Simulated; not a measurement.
# Ga63CdP64: the cost of one run

Program: an electronic-structure code, PAW, plane waves. These are calculated values, not measurements.

## Step 1: The system as built

128 atoms (63 Ga, 1 Cd, 64 P); a = 15.382 Å, b = 15.382 Å, c = 15.382 Å, α = 60.00°, β = 60.00°, γ = 60.00°. All atoms were shaken off their sites by about 0.02 Å along each axis. Defect site 1: (0.500, 0.500, 0.500).

Plan of the steps: (2) PBEsol relaxation at the single k point (¼, ¼, ¼), on 1 × NVIDIA H100 80GB HBM3 with 11 threads of AMD EPYC 7R13; (3) HSE06 single point at the single k point (¼, ¼, ¼), on 1 × NVIDIA H100 80GB HBM3 with 11 threads of AMD EPYC 7R13; (4) r²SCAN single point at the single k point (¼, ¼, ¼), on 1 × NVIDIA H100 80GB HBM3 with 11 threads of AMD EPYC 7R13.

## Step 2: Relaxing the atoms with PBEsol

Input file in.yaml:

```yaml
crystal:
  lattice:
    - [0.000000, 10.876976, 10.876976]
    - [10.876976, 0.000000, 10.876976]
    - [10.876976, 10.876976, 0.000000]
  atoms:
    - { symbol: Ga, position: [0.999994, 0.001254, 0.999434] }
    - { symbol: Ga, position: [0.498003, 0.001944, 0.999480] }
    - { symbol: Ga, position: [0.000816, 0.500692, 0.999732] }
    - { symbol: Ga, position: [0.998946, 0.000281, 0.502508] }
    - { symbol: Ga, position: [0.251777, 0.248187, 0.249556] }
    - { symbol: Ga, position: [0.501381, 0.500490, 0.998147] }
    - { symbol: Ga, position: [0.497866, 0.999575, 0.501145] }
    - { symbol: Ga, position: [0.749964, 0.250486, 0.248977] }
    - { symbol: Ga, position: [0.999516, 0.499332, 0.498446] }
    - { symbol: Ga, position: [0.251582, 0.749835, 0.248175] }
    - { symbol: Ga, position: [0.249636, 0.249735, 0.751392] }
    - { symbol: Ga, position: [0.748650, 0.750019, 0.252264] }
    - { symbol: Ga, position: [0.751254, 0.249179, 0.749216] }
    - { symbol: Ga, position: [0.250935, 0.751256, 0.748023] }
    - { symbol: Ga, position: [0.748166, 0.750778, 0.749983] }
    - { symbol: Ga, position: [0.999279, 0.998625, 0.251715] }
    - { symbol: Ga, position: [0.250137, 0.251448, 0.999865] }
    - { symbol: Ga, position: [0.498454, 0.000249, 0.250873] }
    - { symbol: Ga, position: [0.749779, 0.251629, 0.998358] }
    - { symbol: Ga, position: [0.999802, 0.499284, 0.249398] }
    - { symbol: Ga, position: [0.251334, 0.751309, 0.999432] }
    - { symbol: Ga, position: [0.995569, 0.999117, 0.750841] }
    - { symbol: Ga, position: [0.248327, 0.251256, 0.500096] }
    - { symbol: Ga, position: [0.500866, 0.498069, 0.251591] }
    - { symbol: Ga, position: [0.749919, 0.750119, 0.999717] }
    - { symbol: Ga, position: [0.499535, 0.000114, 0.749994] }
    - { symbol: Ga, position: [0.750195, 0.250852, 0.499043] }
    - { symbol: Ga, position: [0.998774, 0.498308, 0.750957] }
    - { symbol: Ga, position: [0.249921, 0.749564, 0.500848] }
    - { symbol: Ga, position: [0.498388, 0.501913, 0.752358] }
    - { symbol: Ga, position: [0.751030, 0.748704, 0.499454] }
    - { symbol: Ga, position: [0.002212, 0.246459, 0.998166] }
    - { symbol: Ga, position: [0.251709, 0.997182, 0.250218] }
    - { symbol: Ga, position: [0.498949, 0.248818, 0.002902] }
    - { symbol: Ga, position: [0.748977, 0.002872, 0.247589] }
    - { symbol: Ga, position: [0.002784, 0.750321, 0.998839] }
    - { symbol: Ga, position: [0.999745, 0.249633, 0.502064] }
    - { symbol: Ga, position: [0.248026, 0.501736, 0.251110] }
    - { symbol: Ga, position: [0.501004, 0.747205, 0.000077] }
    - { symbol: Ga, position: [0.250234, 0.999974, 0.746076] }
    - { symbol: Ga, position: [0.498000, 0.250082, 0.498525] }
    - { symbol: Ga, position: [0.749364, 0.498205, 0.252724] }
    - { symbol: Ga, position: [0.751820, 0.999419, 0.747371] }
    - { symbol: Ga, position: [0.002626, 0.749160, 0.498740] }
    - { symbol: Ga, position: [0.250100, 0.500491, 0.748534] }
    - { symbol: Ga, position: [0.496548, 0.750020, 0.502843] }
    - { symbol: Ga, position: [0.750504, 0.499561, 0.749869] }
    - { symbol: Ga, position: [0.252997, 0.000090, 0.999559] }
    - { symbol: Ga, position: [0.747320, 0.002639, 0.000771] }
    - { symbol: Ga, position: [0.999867, 0.247110, 0.251147] }
    - { symbol: Ga, position: [0.249592, 0.500906, 0.000097] }
    - { symbol: Ga, position: [0.249737, 0.000271, 0.499752] }
    - { symbol: Ga, position: [0.497582, 0.248428, 0.251783] }
    - { symbol: Ga, position: [0.750100, 0.498779, 0.000432] }
    - { symbol: Ga, position: [0.750532, 0.999236, 0.498456] }
    - { symbol: Ga, position: [0.000986, 0.750808, 0.248724] }
    - { symbol: Ga, position: [0.998825, 0.249510, 0.751436] }
    - { symbol: Ga, position: [0.248485, 0.500559, 0.501781] }
    - { symbol: Ga, position: [0.501748, 0.748230, 0.249407] }
    - { symbol: Ga, position: [0.499020, 0.251875, 0.749823] }
    - { symbol: Ga, position: [0.750810, 0.500135, 0.498933] }
    - { symbol: Ga, position: [0.002179, 0.748434, 0.749075] }
    - { symbol: Ga, position: [0.501129, 0.749354, 0.750144] }
    - { symbol: Cd, position: [0.498416, 0.498999, 0.503987] }
    - { symbol: P, position: [0.060785, 0.062734, 0.064953] }
    - { symbol: P, position: [0.563155, 0.062461, 0.062640] }
    - { symbol: P, position: [0.062245, 0.566198, 0.060617] }
    - { symbol: P, position: [0.062427, 0.062351, 0.563360] }
    - { symbol: P, position: [0.309939, 0.313017, 0.311612] }
    - { symbol: P, position: [0.561330, 0.564041, 0.062491] }
    - { symbol: P, position: [0.562048, 0.063190, 0.559898] }
    - { symbol: P, position: [0.812916, 0.310057, 0.312686] }
    - { symbol: P, position: [0.060244, 0.560382, 0.564987] }
    - { symbol: P, position: [0.309181, 0.815919, 0.311984] }
    - { symbol: P, position: [0.312829, 0.311752, 0.812140] }
    - { symbol: P, position: [0.566145, 0.559294, 0.563274] }
    - { symbol: P, position: [0.813215, 0.811935, 0.314570] }
    - { symbol: P, position: [0.811276, 0.311502, 0.814153] }
    - { symbol: P, position: [0.312558, 0.813274, 0.812188] }
    - { symbol: P, position: [0.813436, 0.811685, 0.814292] }
    - { symbol: P, position: [0.062296, 0.066433, 0.310396] }
    - { symbol: P, position: [0.313549, 0.314157, 0.062133] }
    - { symbol: P, position: [0.563948, 0.060920, 0.314662] }
    - { symbol: P, position: [0.810392, 0.311755, 0.062391] }
    - { symbol: P, position: [0.060429, 0.561994, 0.314783] }
    - { symbol: P, position: [0.312563, 0.813762, 0.061429] }
    - { symbol: P, position: [0.063910, 0.064754, 0.808729] }
    - { symbol: P, position: [0.313315, 0.309649, 0.564692] }
    - { symbol: P, position: [0.563524, 0.563474, 0.310415] }
    - { symbol: P, position: [0.811049, 0.813309, 0.061155] }
    - { symbol: P, position: [0.564981, 0.063694, 0.811176] }
    - { symbol: P, position: [0.810822, 0.312292, 0.563291] }
    - { symbol: P, position: [0.066220, 0.561540, 0.810961] }
    - { symbol: P, position: [0.308623, 0.814172, 0.562513] }
    - { symbol: P, position: [0.561526, 0.562660, 0.815776] }
    - { symbol: P, position: [0.811970, 0.812761, 0.562193] }
    - { symbol: P, position: [0.061072, 0.311081, 0.065538] }
    - { symbol: P, position: [0.309239, 0.063062, 0.314927] }
    - { symbol: P, position: [0.564532, 0.312192, 0.061528] }
    - { symbol: P, position: [0.811973, 0.063531, 0.314437] }
    - { symbol: P, position: [0.062992, 0.813747, 0.060763] }
    - { symbol: P, position: [0.063284, 0.311368, 0.562555] }
    - { symbol: P, position: [0.311637, 0.561171, 0.312099] }
    - { symbol: P, position: [0.563128, 0.811250, 0.062792] }
    - { symbol: P, position: [0.312554, 0.061013, 0.814027] }
    - { symbol: P, position: [0.564933, 0.310005, 0.561445] }
    - { symbol: P, position: [0.815774, 0.559146, 0.312978] }
    - { symbol: P, position: [0.810779, 0.063478, 0.813036] }
    - { symbol: P, position: [0.059928, 0.812259, 0.564896] }
    - { symbol: P, position: [0.313483, 0.560824, 0.812055] }
    - { symbol: P, position: [0.562653, 0.811914, 0.563590] }
    - { symbol: P, position: [0.811520, 0.561877, 0.813049] }
    - { symbol: P, position: [0.311836, 0.064154, 0.062882] }
    - { symbol: P, position: [0.811752, 0.061826, 0.064843] }
    - { symbol: P, position: [0.060316, 0.312295, 0.313118] }
    - { symbol: P, position: [0.315549, 0.559304, 0.064083] }
    - { symbol: P, position: [0.313381, 0.063251, 0.560849] }
    - { symbol: P, position: [0.562901, 0.314402, 0.309426] }
    - { symbol: P, position: [0.813124, 0.562947, 0.061765] }
    - { symbol: P, position: [0.812146, 0.062475, 0.563624] }
    - { symbol: P, position: [0.063682, 0.813047, 0.311789] }
    - { symbol: P, position: [0.062249, 0.310198, 0.812994] }
    - { symbol: P, position: [0.312310, 0.562180, 0.562000] }
    - { symbol: P, position: [0.562235, 0.811993, 0.313146] }
    - { symbol: P, position: [0.562999, 0.311316, 0.813408] }
    - { symbol: P, position: [0.812620, 0.562430, 0.561740] }
    - { symbol: P, position: [0.059683, 0.813485, 0.815057] }
    - { symbol: P, position: [0.563536, 0.811147, 0.813948] }
  symmetry: { detect: false }
kpoints:
  mp_grid: { grid: [1, 1, 1], shift: [0.25, 0.25, 0.25] }
hamiltonian:
  xc: pbesol
total_charge: 1
scf:
  occupations: { method: fermi_dirac, width: 0.01 }
relax:
  f_tol: 0.03
  max_steps: 80
  escape_saddle: false
  adjacent_minimum: "off"
output:
  forces: true
  eigenvalues: true
  populations: true
  charged_corrections: { epsilon: 11.1 }
```

Run with:

```sh
dft run in.yaml --threads 11 --pin off --max-ram 112100MiB --runs-dir r --events-out ev --progress --plain --backend cuda --devices 0, --max-vram 75GiB
```

What time and memory should one allow on 1 × NVIDIA H100 80GB HBM3 with 11 threads of AMD EPYC 7R13, shared host?

About 11 s, with a peak of 2.1 GiB on the host.
